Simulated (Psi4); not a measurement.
**MN15/def2-QZVPP (density fitting, core potential, sweep point 6) run of HfO2 (SMILES [O]=[Hf]=[O])**

What is the vertical electron affinity of HfO2 at MN15/def2-QZVPP (density fitting, core potential, sweep point 6)? The job is set up through a Python script.

The calculation is run with Psi4 1.11.

**1. The molecule**

HfO2 has 3 atoms, charge 0, and is taken as a singlet. SMILES: `[O]=[Hf]=[O]`. Geometry: a GFN2-xTB relaxation, a rough one for these elements and not checked as a minimum.

Bond lengths: O1–Hf2 1.784 Å, Hf2–O3 1.784 Å. Angles: O1–Hf2–O3 112.5°.

**2. The energy at MN15/def2-QZVPP (density fitting, core potential, sweep point 6)**

Contents of run.py:

```python
import psi4

psi4.set_memory('1600 MB')
psi4.set_num_threads(1)
psi4.set_output_file('output.dat', False)

m = psi4.geometry("""
0 1
O      1.31241479     2.42931852     0.78911184
Hf     0.63147088    -0.86919843     0.63693219
O     -1.94388568    -1.56012009    -1.42604403
units au
symmetry c1
""")

psi4.set_options(dict(basis='def2-QZVPP', reference='rks', puream=True, scf_type='df', dft_radial_points=99, dft_spherical_points=590))

energy_value = psi4.energy("MN15")
print(f'MN15 energy: {energy_value:.10f} Eh')
```

On the command line:

```sh
$ python run.py
```

output.dat, shortened:

```text
[...]
    !!!  WARNING: ECP capability is in beta. Please check occupations closely.  !!!
[...]
  Running in c1 symmetry.
[...]
  Nuclear repulsion =   68.366085894076377
[...]
  Multiplicity = 1
[...]
  Nalpha       = 14
  Nbeta        = 14
[...]
    Number of basis functions: 195
[...]
   @DF-RKS iter   1:  -197.67247250867823   -3.84204e-01   7.73008e-03 ADIIS/DIIS
[...]
   @DF-RKS iter  10:  -198.42255773260754   -1.66091e-07   8.50374e-07 DIIS
[...]
    Orbital Energies [Eh]
    ---------------------
    Doubly Occupied:
       1A    -18.814664     2A    -18.814648     3A     -2.494321
       4A     -1.358022     5A     -1.353186     6A     -1.348877
       7A     -0.870567     8A     -0.845656     9A     -0.361030
      10A     -0.340702    11A     -0.338597    12A     -0.319217
      13A     -0.313950    14A     -0.280742
[...]
  @DF-RKS Final Energy:  -198.42255773260754
   => Energetics <=
    Nuclear Repulsion Energy =             68.3660858940763774
    One-Electron Energy =                -424.4917029658637944
    Two-Electron Energy =                 171.1601927034222683
    DFT Exchange-Correlation Energy =     -13.4571333642423898
    Empirical Dispersion Energy =           0.0000000000000000
    VV10 Nonlocal Energy =                  0.0000000000000000
    Total Energy =                       -198.4225577326075438
[...]
 Multipole Moments:
 ------------------------------------------------------------------------------------
     Multipole            Electronic (a.u.)      Nuclear  (a.u.)        Total (a.u.)
 ------------------------------------------------------------------------------------
 L = 1.  Multiply by 2.5417464519 to convert [e a0] to [Debye]
 Dipole X            :         18.0685966          -15.7697935            2.2988031
 Dipole Y            :        -17.6707743           15.4223567           -2.2484176
 Dipole Z            :         -0.0000035            0.0000000           -0.0000035
 Magnitude           :                                                    3.2155680
[...]
```

On the terminal:

```text
MN15 energy: -198.4225577326 Eh
```

Run time: 22 s. Hardware: 1 thread of Intel Xeon 6975P-C (Granite Rapids), shared host; peak memory 1.2 GiB.

**3. The doublet anion**

Contents of run.py:

```python
import psi4

psi4.set_memory('1600 MB')
psi4.set_num_threads(1)
psi4.core.set_output_file('hfo2.out', False)

molecule = psi4.geometry("""
-1 2
O      1.31241479     2.42931852     0.78911184
Hf     0.63147088    -0.86919843     0.63693219
O     -1.94388568    -1.56012009    -1.42604403
units bohr
symmetry c1
""")

psi4.set_options({
    'basis': 'def2-QZVPP',
    'reference': 'uks',
    'puream': True,
    'scf_type': 'df',
    'dft_radial_points': 99,
    'dft_spherical_points': 590,
    'maxiter': 150,
})

E, wfn = psi4.energy("mn15", molecule=molecule, return_wfn=True)
print(f'total energy {E:.8f} hartree = {E * 27.211386:.5f} eV')
```

On the command line:

```sh
$ python run.py
```

hfo2.out, shortened:

```text
[...]
    !!!  WARNING: ECP capability is in beta. Please check occupations closely.  !!!
[...]
  Running in c1 symmetry.
[...]
  Nuclear repulsion =   68.366085894076377
[...]
  Multiplicity = 2
[...]
  Nalpha       = 15
  Nbeta        = 14
[...]
    Number of basis functions: 195
[...]
   @DF-UKS iter   1:  -197.72829596456802   -4.40027e-01   7.73287e-03 ADIIS/DIIS
[...]
   @DF-UKS iter  11:  -198.50124929257763   -8.81141e-07   6.99319e-07 DIIS
[...]
   @S^2 Observed:                7.519256940E-01
[...]
    Orbital Energies [Eh]
    ---------------------
    Alpha Occupied:
       1A    -18.616686     2A    -18.616671     3A     -2.271254
       4A     -1.138445     5A     -1.131008     6A     -1.125994
       7A     -0.675136     8A     -0.648718     9A     -0.166471
      10A     -0.146875    11A     -0.141523    12A     -0.125493
      13A     -0.122548    14A     -0.089071    15A     -0.034315
    Alpha Virtual:
      16A      0.117984    17A      0.133078    18A      0.170398
      19A      0.196812    20A      0.222466    21A      0.245659
      22A      0.250192    23A      0.282632    24A      0.322955
      25A      0.344400    26A      0.350988    27A      0.351675
[...]
  @DF-UKS Final Energy:  -198.50124929257763
   => Energetics <=
    Nuclear Repulsion Energy =             68.3660858940763774
    One-Electron Energy =                -430.2483394624201765
    Two-Electron Energy =                 176.9401812621525778
    DFT Exchange-Correlation Energy =     -13.5591769863864080
    Empirical Dispersion Energy =           0.0000000000000000
    VV10 Nonlocal Energy =                  0.0000000000000000
    Total Energy =                       -198.5012492925776257
[...]
 Multipole Moments:
 ------------------------------------------------------------------------------------
     Multipole            Electronic (a.u.)      Nuclear  (a.u.)        Total (a.u.)
 ------------------------------------------------------------------------------------
 L = 1.  Multiply by 2.5417464519 to convert [e a0] to [Debye]
 Dipole X            :         17.1712842          -15.7697935            1.4014907
 Dipole Y            :        -16.7932265           15.4223567           -1.3708698
 Dipole Z            :         -0.0000076            0.0000000           -0.0000076
 Magnitude           :                                                    1.9604745
[...]
```

The script printed:

```text
total energy -198.50124929 hartree = -5401.49412 eV
```

Wall time 42 s (1 thread of Intel Xeon 6975P-C (Granite Rapids), shared host); peak memory 1.2 GiB.

**4. Summary of results**

At MN15/def2-QZVPP (density fitting, core potential, sweep point 6):

| quantity | value |
| --- | --- |
| singlet HfO2: total energy | -198.42256 Eh |
| singlet HfO2: dipole moment | 8.17 D |
| singlet HfO2: HOMO energy | -7.64 eV |
| singlet HfO2: LUMO energy | -2.72 eV |
| singlet HfO2: HOMO–LUMO gap | 4.92 eV |
| doublet anion: total energy | -198.50125 Eh |
| doublet anion: HOMO energy (highest over α and β) | -0.93 eV |
| doublet anion: LUMO energy (lowest over α and β) | 2.32 eV |
| doublet anion: ⟨S²⟩ | 0.752 |
| vertical electron affinity (to the doublet anion) | 2.141 eV |

**Reading.** At fixed nuclei the extra electron is bound by 2.14 eV (207 kJ/mol).
